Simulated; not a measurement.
# B2FH5Si: rigid scan of one bond length in Python

How does the energy of B2FH5Si change as one bond is stretched? The task is a rigid scan of one bond length, for B2FH5Si. SMILES: FBB[SiH3].

All numbers are computed with an electronic-structure code, driven from Python. Level of theory: r2SCAN/def2-SVP.

## (1) The structure

Bond lengths: F1–B2 1.408 Å, B2–B3 1.659 Å, B3–Si4 1.946 Å, B2–H5 1.189 Å, B3–H6 1.181 Å, Si4–H7 1.498 Å, Si4–H8 1.435 Å, Si4–H9 1.542 Å. Angles: F1–B2–B3 121.3°, F1–B2–H5 117.2°, B3–B2–H5 121.5°, B2–B3–Si4 118.2°, B2–B3–H6 120.6°, Si4–B3–H6 120.9°, B3–Si4–H7 107.4°, B3–Si4–H8 112.7°, B3–Si4–H9 108.4°, H7–Si4–H8 110.8°, H7–Si4–H9 106.6°, H8–Si4–H9 110.6°.

No structure file is read: the coordinates are typed or built in the script.

## (2) Script

scan.py

```python
# -*- coding: utf-8 -*-
"""Potential curve of B2FH5Si along one bond."""

import dft as az
import matplotlib.pyplot as plt
import numpy as np


def main():
    geometry_ang = [
        ("F", [0.4835, 1.0901, -2.7481]),
        ("B", [0.4522, 0.2315, -1.6321]),
        ("B", [-0.2896, 0.6817, -0.2179]),
        ("Si", [-0.1568, -0.516, 1.3106]),
        ("H", [0.9836, -0.8262, -1.7458]),
        ("H", [-0.782, 1.7497, -0.111]),
        ("H", [-0.8829, -1.7777, 0.9567]),
        ("H", [1.2012, -0.7961, 1.6791]),
        ("H", [-0.9206, 0.1167, 2.4914]),
    ]
    geometry = az.Crystal.molecule()
    for symbol, xyz in geometry_ang:
        geometry = geometry.atom(symbol, xyz)

    symbols = [site.symbol for site in geometry.cartesian_sites]
    start = np.array([site.position_ang for site in geometry.cartesian_sites])
    axis = (start[7] - start[3]) / np.linalg.norm(start[7] - start[3])
    moving = [7]
    lengths, energies = [1.263, 1.32, 1.377, 1.435, 1.492, 1.549, 1.607, 1.693], []
    for length in lengths:
        xyz = start.copy()
        xyz[moving] += (length - np.linalg.norm(start[7] - start[3])) * axis
        point = az.Crystal.molecule()
        for symbol, place in zip(symbols, xyz):
            point = point.atom(symbol, place.tolist())
        calc = point.calculation()
        calc = calc.basis(gaussian="def2-SVP")
        calc = calc.functional("r2SCAN")
        data = calc.run().report
        energies.append(data["free_energy_ev"])
        print(f"r = {length:6.3f} A  E = {energies[-1]:.5f} eV  <S^2> = {abs(data['mean_field']['state']['spin_squared']):.3f}")

    # quartic fit about the minimum
    fit = np.polynomial.Polynomial.fit(lengths, np.array(energies) - min(energies), 4).convert()
    roots = [r.real for r in fit.deriv().roots() if abs(r.imag) < 1e-9 and fit.deriv(2)(r.real) > 0]
    r_e = min(roots, key=lambda r: abs(r - lengths[int(np.argmin(energies))]))
    print(f"minimum of the fit at {r_e:.4f} A, force constant {fit.deriv(2)(r_e):.2f} eV/A^2")
    plt.figure(figsize=(4.5, 3))
    plt.plot(lengths, np.array(energies) - min(energies), "o-")
    plt.xlabel("bond length (A)")
    plt.ylabel("E - E(min) (eV)")
    plt.tight_layout()
    plt.savefig("scan.png", dpi=100)


if __name__ == "__main__":
    main()
```

## (3) What the engine is handed

The package turns the script's settings into the engine's input (first run):

```yaml
crystal:
  periodic: [false, false, false]
  atoms:
    - { symbol: F, position_ang: [0.4835, 1.0901, -2.7481] }
    - { symbol: B, position_ang: [0.4522, 0.2315, -1.6321] }
    - { symbol: B, position_ang: [-0.2896, 0.6817, -0.2179] }
    - { symbol: Si, position_ang: [-0.1568, -0.516, 1.3106] }
    - { symbol: H, position_ang: [0.9836, -0.8262, -1.7458] }
    - { symbol: H, position_ang: [-0.782, 1.7497, -0.111] }
    - { symbol: H, position_ang: [-0.8829, -1.7777, 0.9567] }
    - { symbol: H, position_ang: [1.0386652061526007, -0.7625757026828744, 1.6349953817873588] }
    - { symbol: H, position_ang: [-0.9206, 0.1167, 2.4914] }
basis:
  gaussian:
    orbitals: def2-SVP
hamiltonian:
  xc: r2scan
```

## (4) The run

On the command line:

```
python scan.py
```

The log of the run:

```text
r =  1.263 A  E = -12018.17328 eV  <S^2> = 0.000
r =  1.320 A  E = -12018.50103 eV  <S^2> = 0.000
r =  1.377 A  E = -12018.70904 eV  <S^2> = 0.000
r =  1.435 A  E = -12018.82341 eV  <S^2> = 0.000
r =  1.492 A  E = -12018.86061 eV  <S^2> = 0.000
r =  1.549 A  E = -12018.83967 eV  <S^2> = 0.000
r =  1.607 A  E = -12018.77221 eV  <S^2> = 0.000
r =  1.693 A  E = -12018.60947 eV  <S^2> = 0.000
minimum of the fit at 1.4974 A, force constant 17.30 eV/A^2
```

Run time: 30 s. Hardware: 1 thread of Arm Neoverse V1, shared host; peak memory 0.23 GiB.

## (5) What changed from run to run

The engine's inputs for some of the other runs:

Run 3, against run 1:

```diff
@@ -11 +11 @@
-    - { symbol: H, position_ang: [1.0386652061526007, -0.7625757026828744, 1.6349953817873588] }
+    - { symbol: H, position_ang: [1.1465694290357336, -0.7848319418799035, 1.6642757250365743] }
```

Run 4, against run 1:

```diff
@@ -11 +11 @@
-    - { symbol: H, position_ang: [1.0386652061526007, -0.7625757026828744, 1.6349953817873588] }
+    - { symbol: H, position_ang: [1.2014680687482044, -0.796155291646813, 1.6791727417774032] }
```

Run 6, against run 1:

```diff
@@ -11 +11 @@
-    - { symbol: H, position_ang: [1.0386652061526007, -0.7625757026828744, 1.6349953817873588] }
+    - { symbol: H, position_ang: [1.309372291631337, -0.8184115308438421, 1.7084530850266184] }
```

Lines on the test bed's own set-up are left out of the output.

A comment line of the script is reworded here; the code is as run.

## (6) The engine's runs

The 8 runs, in the order started:

```tsv
run	distance (Å)	energy from run 5 (eV)	SCF cycles	CPU time (s)
1	1.26	0.6873	17	3.6
2	1.32	0.3596	17	3.6
3	1.38	0.1516	17	3.6
4	1.44	0.0372	16	3.5
5	1.49	0.0000	16	3.6
6	1.55	0.0209	17	3.7
7	1.61	0.0884	17	3.6
8	1.69	0.2511	15	3.3
```

## (7) Results

| quantity | value |
| --- | --- |
| bond length at the fit's minimum | 1.4974 Å |
| runs compared | 8 |
| range of energy | 0.687 eV |
| lowest point, distance (Å) | 1.49 |

The lowest point, at 1.49, lies inside the range. The ends stand 0.687 and 0.251 eV above it. The distance scanned is the script's pair 3, 7. The rest of the molecule is held rigid at a force-field or estimated start geometry, and the basis set is modest; single-reference methods fail as a bond breaks. The orbitals are restricted, so S² is zero by construction.
